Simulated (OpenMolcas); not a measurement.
# A OpenMolcas job on [GeH5]− (SMILES [H][Ge-]([H])([H])([H])[H])

Aim: the excited states of [GeH5]−.

The calculation is run with OpenMolcas 26.06.

## 1. The system as given

[GeH5]−: 6 atoms, total charge -1, spin state singlet. As SMILES, `[H][Ge-]([H])([H])([H])[H]`. Geometry: a GFN2-xTB relaxation, a rough one for these elements and not checked as a minimum.

Bond lengths: Ge1–H2 1.762 Å, Ge1–H3 1.782 Å, Ge1–H4 1.515 Å, Ge1–H5 1.514 Å, Ge1–H6 1.514 Å. Angles: H2–Ge1–H3 179.8°, H2–Ge1–H4 90.4°, H2–Ge1–H5 90.0°, H2–Ge1–H6 90.3°, H3–Ge1–H4 89.6°, H3–Ge1–H5 89.8°, H3–Ge1–H6 89.8°, H4–Ge1–H5 120.0°, H4–Ge1–H6 120.0°, H5–Ge1–H6 120.0°.

## 2. The job

The input, step7.input:

```
>>> EXPORT MOLCAS_PRINT=2
&gateway
coord
6
angstrom
Ge       0.000170      -0.001050       0.006590
H       -0.023480      -0.005740       1.768690
H        0.022000       0.009450      -1.774870
H        1.514900       0.010990       0.015670
H       -0.767040       1.304120       0.000050
H       -0.746540      -1.317780      -0.016130
basis=def2-TZVP
group=NoSym
ricd
&seward
&rasscf
fileorb=$CurrDir/step2.RasOrb
spin=1
nactel=5 0 0
inactive=17
ras2=4
ciroot=3 3 1
orblisting=Nothing
orbappear=Compact
&caspt2
multistate=all
```

Run with:

```console
$ export MOLCAS_MEM=1860
$ pymolcas step7.input > step7.log
```

What it wrote:

```text
--- Start Module: gateway ---

                                              &GATEWAY

                       available to each process: 1.9 GB of memory, 1 thread

++    Symmetry information:
      ---------------------

                    Character Table for C1

                             E
                    a        1  x, y, xy, Rz, z, xz, Ry, yz, Rx, I
--

++    Basis set information:
      ----------------------

      Basis set label: GE.DEF2-TZVP.........

      Electronic valence basis set:
      ------------------
      Associated Effective Charge  32.000000 au
      Associated Actual Charge     32.000000 au
      Nuclear Model: Point charge

      Shell  nPrim  nBasis  Cartesian Spherical Contaminant
         s      17       6        X
         p      12       5        X
         d       8       4                 X
         f       1       1                 X

      Basis set label: H.DEF2-TZVP.........

      Electronic valence basis set:
      ------------------
      Associated Effective Charge   1.000000 au
      Associated Actual Charge      1.000000 au
      Nuclear Model: Point charge

      Shell  nPrim  nBasis  Cartesian Spherical Contaminant
         s       5       3        X
         p       1       1        X
--

++    Molecular structure info:
      -------------------------

[... 63 lines left out ...]
                  Velocity quadrupole around (  0.0003  -0.0018   0.0115 )
                  RI decomposed two-electron repulsion integrals stored Cholesky style
                   - acCD auxiliary basis
                   - CD Threshold:   1.00E-04

                   Integrals are discarded if absolute value <: 1.00E-14
                   Integral cutoff threshold is set to       <: 1.00E-16

            Nuclear Potential Energy             54.77971447 au

      Basis set specifications :
      Symmetry species         a
      Basis functions           78

--- Stop Module: seward /rc=_RC_ALL_IS_WELL_ ---
--- Module seward spent 1 second ---

--- Start Module: rasscf ---

                                              &RASSCF

                       available to each process: 1.9 GB of memory, 1 thread

 ******************** ERROR *********************
 ###############################################################################
 ###    ERROR: No such wave function.                                        ###
 ###############################################################################
 The following combined specifications are wrong.
 Nr of active electrons NACTEL=   5
 Nr of active orbitals     NAC=   4
 Spin degeneracy         ISPIN=   1
 There can be no such wave function.
 ************************************************
--- Stop Module: rasscf /rc=_RC_INPUT_ERROR_ ---

.####################.
.# User input error #.
.####################.

    Timing: Wall=3.22 User=2.77 System=0.41
```

Wall time 3.6 s (1 thread of Intel Xeon Platinum 8488C (Sapphire Rapids), shared host); peak memory 0.09 GiB.

## 3. Reading the log

The job stopped with an error part of the way.

Cause: wrong electron count.
